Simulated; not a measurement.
**Two structures of CsH: comparison of enthalpies under pressure, by script**

All numbers are computed with an electronic-structure code through its Python package. Level of theory: DFT r2SCAN, plane waves, PAW.

## Step 1: The system

CsH P6_3/mmc: It takes space group P6_3/mmc (No. 194, hexagonal). Conventional cell: a = 4.390 Å, b = 4.390 Å, c = 7.024 Å, α = 90.00°, β = 90.00°, γ = 120.00°. Around Cs (site symmetry -3m) lie 6 H at 3.08 Å and 2 Cs at 3.51 Å. Around H (site symmetry -6m2) lie 6 Cs at 3.08 Å.

CsH P6_3mc: The structure is hexagonal, space group P6_3mc (No. 186). The conventional cell has a = 4.690 Å, b = 4.690 Å, c = 7.659 Å, α = 90.00°, β = 90.00°, γ = 120.00°. Cs (site symmetry 3m) is surrounded by 4 H at 2.87 Å. H (site symmetry 3m) is surrounded by 4 Cs at 2.87 Å.

No structure file is read: the coordinates are typed or built in the script.

## Step 2: The script

csh.py reads:

```python
import warnings

import dft as az
import numpy as np
from tabulate import tabulate

SETTINGS = {
    "cutoff_ev": 620,
    "k_spacing": 0.4,
    "smearing": "fermi_dirac",
    "smearing_width": 0.01,
}


def nias(A, B, a):
    return (
        az.Lattice.from_parameters(a, a, 1.6 * a, alpha=90, beta=90, gamma=120)
        .space_group(194)
        .atom(A, (0, 0, 0))
        .atom(B, (1 / 3, 2 / 3, 0.25))
    )


def wurtzite(first, second, a):
    return (
        az.Lattice.from_parameters(a, a, 1.633 * a, alpha=90, beta=90, gamma=120)
        .space_group(186)
        .atom(first, (1 / 3, 2 / 3, 0))
        .atom(second, (1 / 3, 2 / 3, 0.375))
    )


def compute(name, crystal, pressure=0.0):
    calc = crystal.calculation()
    calc = calc.functional(az.Functional.R2SCAN)
    calc = calc.basis(SETTINGS["cutoff_ev"])
    calc = calc.kpoints(spacing=SETTINGS["k_spacing"]).occupations(SETTINGS["smearing"], width=SETTINGS["smearing_width"])
    calc = calc.relax(force_tolerance=0.01, cell=True, pressure=pressure)
    return calc.run(threads=1)


def volume_per_atom(outcome):
    return abs(np.linalg.det(outcome.lattice.cell_ang)) / len(outcome.lattice.sites)

warnings.simplefilter("ignore")

phases = {}
phases["NiAs"] = nias("Cs", "H", 4.39)
phases["wurtzite"] = wurtzite("Cs", "H", 4.69)

pressures = [0, 20, 40, 60]
enthalpy, volume = {name: [] for name in phases}, {name: [] for name in phases}
for p in pressures:
    for name, crystal in phases.items():
        o = compute(name, crystal, pressure=p)
        volume[name].append(volume_per_atom(o))
        enthalpy[name].append(o.report["energy_sigma0_ev"] / len(o.lattice.sites) + p * volume[name][-1] / 160.21766)
gap = np.array(enthalpy["wurtzite"]) - np.array(enthalpy["NiAs"])
rows = [(p, va, vb, 1000 * d) for p, va, vb, d in zip(pressures, volume["NiAs"], volume["wurtzite"], gap)]
print(tabulate(rows, headers=["P (GPa)", "V NiAs (A^3/atom)", "V wurtzite (A^3/atom)", "H(wurtzite) - H(NiAs) (meV/atom)"], floatfmt=".4f", tablefmt="simple"))
crossings = [p0 - g0 * (p1 - p0) / (g1 - g0) for p0, p1, g0, g1 in zip(pressures, pressures[1:], gap, gap[1:]) if g0 * g1 < 0]
print("crossing near", [round(float(p), 1) for p in crossings], "GPa") if crossings else print("no crossing in this range")
```

## Step 3: What the engine is handed

The engine receives this input (first run):

```yaml
crystal:
  lattice:
    a: 4.39
    b: 4.39
    c: 7.024
    alpha: 90.0
    beta: 90.0
    gamma: 120.0
  space_group: 194
  atoms:
    - { symbol: Cs, position: [0.0, 0.0, 0.0] }
    - { symbol: H, position: [0.3333333333333333, 0.6666666666666666, 0.25] }
basis:
  ecutwfc: 620.0
kpoints:
  mp_grid:
    kspacing: 0.4
hamiltonian:
  xc: r2scan
scf:
  occupations:
    method: fermi_dirac
    width: 0.01
relax:
  f_tol: 0.01
  cell:
    p_target: 0.0
```

## Step 4: The run

The run is started by

```
$ python csh.py
```

**Question.** How long does this script take on 1 thread of Arm Neoverse V2, shared host, and how much memory does it need?

About 6 min, with a peak of 0.89 GiB.
